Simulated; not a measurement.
# BePd: the cost of one run

Computed with an electronic-structure code (DFT PBE, scalar-relativistic, plane waves, PAW, unless a step's input says otherwise).


## (1) The system as given

Symmetry: Fm-3m, No. 225, cubic system. Conventional cell: a = 4.478 Å, b = 4.478 Å, c = 4.478 Å, α = 90.00°, β = 90.00°, γ = 90.00°. Around Be (site symmetry m-3m) lie 6 Pd at 2.24 Å. Pd (site symmetry m-3m) has 6 Be at 2.24 Å as nearest neighbours.

Coordinates:

```
Be Pd
1.0
     0.00000    2.23918    2.23918
     2.23918    0.00000    2.23918
     2.23918    2.23918    0.00000
Be Pd
1 1
Direct
  0.00000 0.00000 0.00000
  0.50000 0.50000 0.50000
```

(A quick probe on a coarse mesh, which set the mesh and smearing, is not shown.)

## (3) A loose first relaxation

input.yaml reads:

```yaml
crystal:
  lattice:
    - [0.0, 2.2391756522, 2.2391756522]
    - [2.2391756522, 0.0, 2.2391756522]
    - [2.2391756522, 2.2391756522, 0.0]
  atoms:
    - { symbol: Be, position: [0.0, 0.0, 0.0] }
    - { symbol: Pd, position: [0.5, 0.5, 0.5] }
basis:
  ecutwfc: 420
kpoints:
  mp_grid: { grid: [6, 6, 6] }
hamiltonian:
  xc: pbe
scf:
  occupations: { method: gaussian, width: 0.1 }
  lower_state_search: "off"
output:
  forces: true
  stress: true
  eigenvalues: true
relax:
  adjacent_minimum: "off"
  f_tol: 0.04
  max_steps: 70
  cell: { stress_tol: 0.4 }
```

Command:

```console
> dft run input.yaml --threads 1 --pin off --max-ram 2560MiB --backend cpu --events-out ev --progress --plain --runs-dir out
```

Q: Estimate wall time and peak memory on 1 thread of Intel Xeon 6975P-C (Granite Rapids), shared host.

About 1.5 s, with a peak of 0.34 GiB.
